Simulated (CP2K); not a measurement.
# As2 (SMILES [As]#[As]): a chain of runs

Aim: energy and forces (B3LYP/TZVP-MOLOPT-PBE0-GTH), then energy and forces, then energy and forces, then energy and gradient, then energy and gradient of As2. The setting varied is the ot minimizer. 

The results are computed with CP2K 2026.2.

## Step 1: The system as given

The species is As2 (2 atoms), meant as a singlet with charge 0. SMILES: `[As]#[As]`. The shape comes from GFN2-xTB, which is rough for such elements, and wasn't checked as a minimum.

Bond lengths: As1–As2 2.094 Å.

## Step 2: Energy and gradient at B3LYP/TZVP-MOLOPT-PBE0-GTH (core potential, admm exchange PBEX, admm type ADMM2) (run 1)

Contents of gas.inp:

```
&GLOBAL
   PROJECT gas
   RUN_TYPE ENERGY_FORCE
   PRINT_LEVEL MEDIUM
&END GLOBAL

&FORCE_EVAL
   METHOD QUICKSTEP
   &DFT
      BASIS_SET_FILE_NAME BASIS_MOLOPT_UZH
      BASIS_SET_FILE_NAME BASIS_ADMM_UZH
      POTENTIAL_FILE_NAME POTENTIAL_UZH
      ! Quickstep
      &QS
         METHOD GPW
         EPS_DEFAULT 1.0E-10
      &END QS
      &MGRID
         CUTOFF 400
         REL_CUTOFF 50
         NGRIDS 4
      &END MGRID
      &POISSON
         PERIODIC NONE
         POISSON_SOLVER MULTIPOLE
      &END POISSON
      &SCF
         SCF_GUESS ATOMIC
         EPS_SCF 1.0E-06
         MAX_SCF 50
         &OT
            MINIMIZER DIIS
            PRECONDITIONER FULL_ALL
         &END OT
         &OUTER_SCF
            EPS_SCF 1.0E-06
            MAX_SCF 6
         &END OUTER_SCF
      &END SCF
      ! functional
      &XC
         &XC_FUNCTIONAL
            &HYB_GGA_XC_B3LYP
            &END HYB_GGA_XC_B3LYP
         &END XC_FUNCTIONAL
         &HF
            FRACTION 0.2
            &SCREENING
               EPS_SCHWARZ 1.0E-09
            &END SCREENING
            &MEMORY
               MAX_MEMORY 1050
            &END MEMORY
         &END HF
      &END XC
      &AUXILIARY_DENSITY_MATRIX_METHOD
         ADMM_TYPE ADMM2
         EXCH_CORRECTION_FUNC PBEX
      &END AUXILIARY_DENSITY_MATRIX_METHOD
      &PRINT
         &MOMENTS
            PERIODIC F
            REFERENCE COM
            MAX_MOMENT 1
         &END MOMENTS
         &MO_CUBES
            NLUMO 3
            NHOMO -1
            WRITE_CUBE F
         &END MO_CUBES
         &HIRSHFELD OFF
         &END HIRSHFELD
      &END PRINT
   &END DFT
   ! atoms, cell and kinds
   &SUBSYS
      &CELL
         ABC 7 7 9.1
         PERIODIC NONE
      &END CELL
      &COORD
         As     0.000000     0.000000     0.000000
         As     0.000000     0.000000     2.093970
      &END COORD
      &TOPOLOGY
         &CENTER_COORDINATES
         &END CENTER_COORDINATES
      &END TOPOLOGY
      &KIND As
         BASIS_SET ORB TZVP-MOLOPT-PBE0-GTH-q5
         BASIS_SET AUX_FIT admm-dzp-q5
         POTENTIAL GTH-PBE0-q5
      &END KIND
   &END SUBSYS
   ! extra output
   &PRINT
      &FORCES ON
      &END FORCES
   &END PRINT
&END FORCE_EVAL
```

Run with:

```
$ OMP_NUM_THREADS=1 cp2k.psmp -i gas.inp -o gas.out
```

The log of the run:

```text
CP2K| version string:                                       CP2K version 2026.2
[...]
 GLOBAL| Method name                                                        CP2K
[...]
 GLOBAL| Run type                                                   ENERGY_FORCE
[...]
 DFT| Spin restricted Kohn-Sham (RKS) calculation                            RKS
 DFT| Multiplicity                                                             1
[...]
 DFT| Charge                                                                   0
[...]
 FUNCTIONAL| HYB_GGA_XC_B3LYP:
[...]
 QS| Method:                                                                 GPW
[...]
 QS| Density cutoff [a.u.]:                                                200.0
[...]
 QS| Relative density cutoff [a.u.]:                                        25.0
[...]
                             - Atoms:                                          2
[...]
                             - Spherical basis functions:                     34
[...]
 Number of electrons:                                                         10
[...]
     1 OT DIIS     0.15E+00    1.6     0.33690404       -11.5012313684 -1.15E+01
[...]
    24 OT DIIS     0.15E+00    1.5     0.00000059       -12.5799796622 -1.19E-11
  *** SCF run converged in    24 steps ***
[...]
  Overlap energy of the core charge distribution:               0.00000027376431
  Self energy of the core charge distribution:                -27.60769425093037
  Core Hamiltonian energy:                                      6.01275069813350
  Hartree energy:                                              12.02894996372618
  Exchange-correlation energy:                                 -2.48518738822867
  Hartree-Fock Exchange energy:                                -0.52879895866153
  Total energy:                                               -12.57997966219658
[...]
  Dipole moment [Debye]
    X=  0.1183099E-05 Y= -0.3227067E-05 Z= -0.1168128E-05  Total=      0.0000036
[...]
 HOMO - LUMO gap [eV] :    4.337540
[...]
 ENERGY| Total FORCE_EVAL ( QS ) energy [hartree]            -12.579979662203648
 FORCES| Atomic forces [hartree/bohr]
 FORCES|   Atom     x               y               z               |f|
 FORCES|      1 -1.93070152E-07  1.54771304E-07  2.18951989E-03   2.18951991E-03
 FORCES|      2  1.93028740E-07 -1.54751628E-07 -2.18951982E-03   2.18951984E-03
 FORCES| Sum    -4.14119422E-11  1.96758402E-11  6.75726697E-11
 FORCES| Total atomic force                                       8.16587615E-11
[...]
```

It took 41 s on 1 thread of Intel Xeon Platinum 8488C (Sapphire Rapids), shared host; peak memory 0.6 GiB.

## Step 3: Energy and forces at B3LYP/TZVP-MOLOPT-PBE0-GTH (core potential, admm exchange PBEX, admm type ADMM2) (run 2)

Contents of gas.inp:

```
&FORCE_EVAL
  METHOD QUICKSTEP
  &DFT
    BASIS_SET_FILE_NAME BASIS_MOLOPT_UZH
    BASIS_SET_FILE_NAME BASIS_ADMM_UZH
    POTENTIAL_FILE_NAME POTENTIAL_UZH
    CHARGE 0
    MULTIPLICITY 1
    &QS
      METHOD GPW
      EPS_DEFAULT 1.0E-10
    &END QS
    &MGRID
      CUTOFF 400
      REL_CUTOFF 50
      NGRIDS 4
    &END MGRID
    &POISSON
      PERIODIC NONE
      POISSON_SOLVER MULTIPOLE
    &END POISSON
    &SCF
      SCF_GUESS ATOMIC
      EPS_SCF 1.0E-06
      MAX_SCF 50
      &OT ON
        MINIMIZER CG
        PRECONDITIONER FULL_ALL
      &END OT
      &OUTER_SCF
        EPS_SCF 1.0E-06
        MAX_SCF 6
      &END OUTER_SCF
    &END SCF
    &XC
      &XC_FUNCTIONAL
        &HYB_GGA_XC_B3LYP
        &END HYB_GGA_XC_B3LYP
      &END XC_FUNCTIONAL
      &HF
        FRACTION 0.2
        &SCREENING
          EPS_SCHWARZ 1.0E-09
          SCREEN_ON_INITIAL_P F
        &END SCREENING
        &INTERACTION_POTENTIAL
          POTENTIAL_TYPE COULOMB
        &END INTERACTION_POTENTIAL
        &MEMORY
          MAX_MEMORY 1050
        &END MEMORY
      &END HF
    &END XC
    &AUXILIARY_DENSITY_MATRIX_METHOD
      ADMM_TYPE ADMM2
      EXCH_CORRECTION_FUNC PBEX
    &END AUXILIARY_DENSITY_MATRIX_METHOD
    &PRINT
      &MOMENTS
        PERIODIC F
        REFERENCE COM
        MAX_MOMENT 1
      &END MOMENTS
      &MO_CUBES
        NLUMO 3
        NHOMO -1
        WRITE_CUBE F
      &END MO_CUBES
      &HIRSHFELD OFF
      &END HIRSHFELD
    &END PRINT
  &END DFT
  &SUBSYS
    &CELL
      ABC [angstrom] 7 7 9.1
      PERIODIC NONE
    &END CELL
    &COORD
      As     0.000000     0.000000     0.000000
      As     0.000000     0.000000     2.093970
    &END COORD
    &TOPOLOGY
      &CENTER_COORDINATES
      &END CENTER_COORDINATES
    &END TOPOLOGY
    &KIND As
      BASIS_SET ORB TZVP-MOLOPT-PBE0-GTH-q5
      BASIS_SET AUX_FIT admm-dzp-q5
      POTENTIAL GTH-PBE0-q5
    &END KIND
  &END SUBSYS
  &PRINT
    &FORCES ON
    &END FORCES
  &END PRINT
&END FORCE_EVAL

&GLOBAL
  PROJECT gas
  RUN_TYPE ENERGY_FORCE
  PRINT_LEVEL MEDIUM
&END GLOBAL
```

Run with:

```
$ OMP_NUM_THREADS=1 cp2k.psmp gas.inp > gas.out
```

The log of the run:

```text
CP2K| version string:                                       CP2K version 2026.2
[...]
 GLOBAL| Method name                                                        CP2K
[...]
 GLOBAL| Run type                                                   ENERGY_FORCE
[...]
 DFT| Spin restricted Kohn-Sham (RKS) calculation                            RKS
 DFT| Multiplicity                                                             1
[...]
 DFT| Charge                                                                   0
[...]
 FUNCTIONAL| HYB_GGA_XC_B3LYP:
[...]
 QS| Method:                                                                 GPW
[...]
 QS| Density cutoff [a.u.]:                                                200.0
[...]
 QS| Relative density cutoff [a.u.]:                                        25.0
[...]
                             - Atoms:                                          2
[...]
                             - Spherical basis functions:                     34
[...]
 Number of electrons:                                                         10
[...]
     1 OT CG       0.15E+00    1.7     0.33690404       -11.5012313684 -1.15E+01
[...]
    23 OT CG       0.13E+00    1.6     0.00000040       -12.5799796622 -2.30E-11
  *** SCF run converged in    23 steps ***
[...]
  Overlap energy of the core charge distribution:               0.00000027376431
  Self energy of the core charge distribution:                -27.60769425093037
  Core Hamiltonian energy:                                      6.01275089728676
  Hartree energy:                                              12.02894984714288
  Exchange-correlation energy:                                 -2.48518745555521
  Hartree-Fock Exchange energy:                                -0.52879897391045
  Total energy:                                               -12.57997966220209
[...]
  Dipole moment [Debye]
    X=  0.3279487E-05 Y= -0.2685328E-05 Z=  0.8882908E-06  Total=      0.0000043
[...]
 HOMO - LUMO gap [eV] :    4.337541
[...]
 ENERGY| Total FORCE_EVAL ( QS ) energy [hartree]            -12.579979662204698
 FORCES| Atomic forces [hartree/bohr]
 FORCES|   Atom     x               y               z               |f|
 FORCES|      1 -6.15078415E-08 -2.14457239E-08  2.18950327E-03   2.18950327E-03
 FORCES|      2  6.15081758E-08  2.14234971E-08 -2.18950329E-03   2.18950329E-03
 FORCES| Sum     3.34226389E-13 -2.22267313E-11 -1.73397546E-11
 FORCES| Total atomic force                                       2.81923107E-11
[...]
```

Run time: 66 s. Hardware: 1 thread of Intel Xeon Platinum 8488C (Sapphire Rapids), shared host; peak memory 0.59 GiB.

Run 3 isn't shown in full; the table further down has it.

## Step 4: Energy and forces at B3LYP/TZVP-MOLOPT-PBE0-GTH (core potential, admm exchange PBEX, admm type ADMM2) (run 4)

Contents of molecule.inp:

```
&GLOBAL
   PROJECT_NAME molecule
   RUN_TYPE ENERGY_FORCE
   PRINT_LEVEL MEDIUM
&END GLOBAL
&FORCE_EVAL
   METHOD QS
   &DFT
      BASIS_SET_FILE_NAME BASIS_MOLOPT_UZH
      BASIS_SET_FILE_NAME BASIS_ADMM_UZH
      POTENTIAL_FILE_NAME POTENTIAL_UZH
      &QS
         METHOD GPW
         EPS_DEFAULT 1.0E-10
      &END QS
      &MGRID
         CUTOFF 400
         REL_CUTOFF 50
         NGRIDS 4
      &END MGRID
      &POISSON
         PERIODIC NONE
         POISSON_SOLVER MULTIPOLE
      &END POISSON
      &SCF
         SCF_GUESS ATOMIC
         EPS_SCF 1.0E-06
         MAX_SCF 50
         &OT
            MINIMIZER SD
            PRECONDITIONER FULL_ALL
         &END OT
         &OUTER_SCF
            EPS_SCF 1.0E-06
            MAX_SCF 6
         &END OUTER_SCF
      &END SCF
      &XC
         &XC_FUNCTIONAL
            &HYB_GGA_XC_B3LYP
            &END HYB_GGA_XC_B3LYP
         &END XC_FUNCTIONAL
         &HF
            FRACTION 0.2
            &SCREENING
               EPS_SCHWARZ 1.0E-09
            &END SCREENING
            &MEMORY
               MAX_MEMORY 1050
            &END MEMORY
         &END HF
      &END XC
      &AUXILIARY_DENSITY_MATRIX_METHOD
         ADMM_TYPE ADMM2
         EXCH_CORRECTION_FUNC PBEX
      &END AUXILIARY_DENSITY_MATRIX_METHOD
      &PRINT
         &MOMENTS
            PERIODIC F
            REFERENCE COM
            MAX_MOMENT 1
         &END MOMENTS
         &MO_CUBES
            NLUMO 3
            NHOMO -1
            WRITE_CUBE F
         &END MO_CUBES
         &HIRSHFELD OFF
         &END HIRSHFELD
      &END PRINT
   &END DFT
   &SUBSYS
      &CELL
         ABC 7 7 9.1
         PERIODIC NONE
      &END CELL
      &COORD
         As     0.000000     0.000000     0.000000
         As     0.000000     0.000000     2.093970
      &END COORD
      &TOPOLOGY
         &CENTER_COORDINATES
         &END CENTER_COORDINATES
      &END TOPOLOGY
      &KIND As
         BASIS_SET ORB TZVP-MOLOPT-PBE0-GTH-q5
         BASIS_SET AUX_FIT admm-dzp-q5
         POTENTIAL GTH-PBE0-q5
      &END KIND
   &END SUBSYS
   &PRINT
      &FORCES ON
      &END FORCES
   &END PRINT
&END FORCE_EVAL
```

Run with:

```
$ OMP_NUM_THREADS=1 cp2k.psmp -i molecule.inp > molecule.out 2>&1
```

The log of the run:

```text
CP2K| version string:                                       CP2K version 2026.2
[...]
 GLOBAL| Method name                                                        CP2K
[...]
 GLOBAL| Run type                                                   ENERGY_FORCE
[...]
 DFT| Spin restricted Kohn-Sham (RKS) calculation                            RKS
 DFT| Multiplicity                                                             1
[...]
 DFT| Charge                                                                   0
[...]
 FUNCTIONAL| HYB_GGA_XC_B3LYP:
[...]
 QS| Method:                                                                 GPW
[...]
 QS| Density cutoff [a.u.]:                                                200.0
[...]
 QS| Relative density cutoff [a.u.]:                                        25.0
[...]
                             - Atoms:                                          2
[...]
                             - Spherical basis functions:                     34
[...]
 Number of electrons:                                                         10
[...]
     1 OT SD       0.15E+00    1.7     0.33690404       -11.5012313684 -1.15E+01
[...]
     7 OT SD       0.60E-01    1.6     0.00000059       -12.5799796622 -1.98E-11
  *** SCF run converged in     7 steps ***
[...]
  Overlap energy of the core charge distribution:               0.00000027376431
  Self energy of the core charge distribution:                -27.60769425093037
  Core Hamiltonian energy:                                      6.01275050164012
  Hartree energy:                                              12.02895010561022
  Exchange-correlation energy:                                 -2.48518734048924
  Hartree-Fock Exchange energy:                                -0.52879895179187
  Total energy:                                               -12.57997966219683
[...]
  Dipole moment [Debye]
    X=  0.1499826E-05 Y=  0.2456363E-07 Z=  0.6979259E-06  Total=      0.0000017
[...]
 HOMO - LUMO gap [eV] :    4.337541
[...]
 ENERGY| Total FORCE_EVAL ( QS ) energy [hartree]            -12.579979662199461
 FORCES| Atomic forces [hartree/bohr]
 FORCES|   Atom     x               y               z               |f|
 FORCES|      1  9.62382781E-08  4.07623392E-08  2.18945909E-03   2.18945909E-03
 FORCES|      2 -9.62431730E-08 -4.07657009E-08 -2.18945908E-03   2.18945908E-03
 FORCES| Sum    -4.89483847E-12 -3.36170507E-12  1.04696946E-11
 FORCES| Total atomic force                                       1.20364035E-11
[...]
```

Run time: 2.6 min. Hardware: 1 thread of Intel Xeon Platinum 8488C (Sapphire Rapids), shared host; peak memory 0.6 GiB.

## Step 5: Energy and gradient at B3LYP/TZVP-MOLOPT-PBE0-GTH (core potential, admm exchange PBEX, admm type ADMM2) (run 5)

Contents of run.inp:

```
&GLOBAL
 PROJECT run
 RUN_TYPE ENERGY_FORCE
 PRINT_LEVEL MEDIUM
&END GLOBAL

&FORCE_EVAL
 METHOD Quickstep
 &DFT
  BASIS_SET_FILE_NAME BASIS_MOLOPT_UZH
  BASIS_SET_FILE_NAME BASIS_ADMM_UZH
  POTENTIAL_FILE_NAME POTENTIAL_UZH
  CHARGE 0
  MULTIPLICITY 1
  &QS
   METHOD GPW
   EPS_DEFAULT 1.0E-10
  &END QS
  &MGRID
   CUTOFF 400
   REL_CUTOFF 50
   NGRIDS 4
  &END MGRID
  &POISSON
   PERIODIC NONE
   POISSON_SOLVER MULTIPOLE
  &END POISSON
  &SCF
   SCF_GUESS ATOMIC
   EPS_SCF 1.0E-06
   MAX_SCF 50
   &OT ON
    MINIMIZER CG
    PRECONDITIONER FULL_ALL
    LINESEARCH 3PNT
   &END OT
   &OUTER_SCF
    EPS_SCF 1.0E-06
    MAX_SCF 6
   &END OUTER_SCF
  &END SCF
  &XC
   &XC_FUNCTIONAL
    &HYB_GGA_XC_B3LYP
    &END HYB_GGA_XC_B3LYP
   &END XC_FUNCTIONAL
   &HF
    FRACTION 0.2
    &SCREENING
     EPS_SCHWARZ 1.0E-09
     SCREEN_ON_INITIAL_P F
    &END SCREENING
    &INTERACTION_POTENTIAL
     POTENTIAL_TYPE COULOMB
    &END INTERACTION_POTENTIAL
    &MEMORY
     MAX_MEMORY 1050
    &END MEMORY
   &END HF
  &END XC
  &AUXILIARY_DENSITY_MATRIX_METHOD
   ADMM_TYPE ADMM2
   EXCH_CORRECTION_FUNC PBEX
  &END AUXILIARY_DENSITY_MATRIX_METHOD
  &PRINT
   &MOMENTS
    PERIODIC F
    REFERENCE COM
    MAX_MOMENT 1
   &END MOMENTS
   &MO_CUBES
    NLUMO 3
    NHOMO -1
    WRITE_CUBE F
   &END MO_CUBES
   &HIRSHFELD OFF
   &END HIRSHFELD
  &END PRINT
 &END DFT
 &SUBSYS
  &CELL
   ABC [angstrom] 7 7 9.1
   PERIODIC NONE
  &END CELL
  &COORD
   As     0.000000     0.000000     0.000000
   As     0.000000     0.000000     2.093970
  &END COORD
  &TOPOLOGY
   &CENTER_COORDINATES
   &END CENTER_COORDINATES
  &END TOPOLOGY
  &KIND As
   BASIS_SET ORB TZVP-MOLOPT-PBE0-GTH-q5
   BASIS_SET AUX_FIT admm-dzp-q5
   POTENTIAL GTH-PBE0-q5
  &END KIND
 &END SUBSYS
 &PRINT
  &FORCES ON
  &END FORCES
 &END PRINT
&END FORCE_EVAL
```

Run with:

```
$ OMP_NUM_THREADS=1 cp2k.psmp run.inp > run.out
```

The log of the run:

```text
CP2K| version string:                                       CP2K version 2026.2
[...]
 GLOBAL| Method name                                                        CP2K
[...]
 GLOBAL| Run type                                                   ENERGY_FORCE
[...]
 DFT| Spin restricted Kohn-Sham (RKS) calculation                            RKS
 DFT| Multiplicity                                                             1
[...]
 DFT| Charge                                                                   0
[...]
 FUNCTIONAL| HYB_GGA_XC_B3LYP:
[...]
 QS| Method:                                                                 GPW
[...]
 QS| Density cutoff [a.u.]:                                                200.0
[...]
 QS| Relative density cutoff [a.u.]:                                        25.0
[...]
                             - Atoms:                                          2
[...]
                             - Spherical basis functions:                     34
[...]
 Number of electrons:                                                         10
[...]
     1 OT CG       0.12E+00    1.7     0.33690404       -11.5012313684 -1.15E+01
[...]
    24 OT CG       0.69E-01    1.6     0.00000086       -12.5799796622 -1.94E-11
  *** SCF run converged in    24 steps ***
[...]
  Overlap energy of the core charge distribution:               0.00000027376431
  Self energy of the core charge distribution:                -27.60769425093037
  Core Hamiltonian energy:                                      6.01274880765332
  Hartree energy:                                              12.02895148340550
  Exchange-correlation energy:                                 -2.48518706570566
  Hartree-Fock Exchange energy:                                -0.52879891038416
  Total energy:                                               -12.57997966219707
[...]
  Dipole moment [Debye]
    X= -0.7367803E-05 Y=  0.1399179E-05 Z= -0.5042644E-05  Total=      0.0000090
[...]
 HOMO - LUMO gap [eV] :    4.337542
[...]
 ENERGY| Total FORCE_EVAL ( QS ) energy [hartree]            -12.579979662202890
 FORCES| Atomic forces [hartree/bohr]
 FORCES|   Atom     x               y               z               |f|
 FORCES|      1 -2.03849409E-07 -3.38695263E-08  2.18943352E-03   2.18943353E-03
 FORCES|      2  2.03851926E-07  3.38571501E-08 -2.18943362E-03   2.18943363E-03
 FORCES| Sum     2.51612314E-12 -1.23762122E-11 -1.01911882E-10
 FORCES| Total atomic force                                       1.02691446E-10
[...]
```

Run time: 95 s. Hardware: 1 thread of Intel Xeon Platinum 8488C (Sapphire Rapids), shared host; peak memory 0.59 GiB.

## Step 6: Overview of the runs

| run | ot minimizer | ot linesearch | energy (Eh) | dipole moment (D) | HOMO energy (eV) | LUMO energy (eV) | wall time |
| --- | --- | --- | --- | --- | --- | --- | --- |
| 1 | DIIS | – | -12.579980 | 0.00 | -6.90 | -2.56 | 41 s |
| 2 | CG | – | -12.579980 | 0.00 | -6.90 | -2.56 | 66 s |
| 3 | BROYDEN | – | -12.579980 | 0.00 | -6.90 | -2.56 | 74 s |
| 4 | SD | – | -12.579980 | 0.00 | -6.90 | -2.56 | 2.6 min |
| 5 | CG | 3PNT | -12.579980 | 0.00 | -6.90 | -2.56 | 95 s |

## Step 7: Results

| quantity | value |
| --- | --- |
| run 5, B3LYP/TZVP-MOLOPT-PBE0-GTH: total energy | -12.57998 Eh |
| run 5, B3LYP/TZVP-MOLOPT-PBE0-GTH: dipole moment | 0.00 D |
| run 5, B3LYP/TZVP-MOLOPT-PBE0-GTH: HOMO energy | -6.90 eV |
| run 5, B3LYP/TZVP-MOLOPT-PBE0-GTH: LUMO energy | -2.56 eV |
| run 5, B3LYP/TZVP-MOLOPT-PBE0-GTH: HOMO–LUMO gap | 4.34 eV |
| run 5, B3LYP/TZVP-MOLOPT-PBE0-GTH: largest force on an atom | 0.113 eV/Å |

**Reading.** All runs together took 7.2 min, the longest 2.6 min.
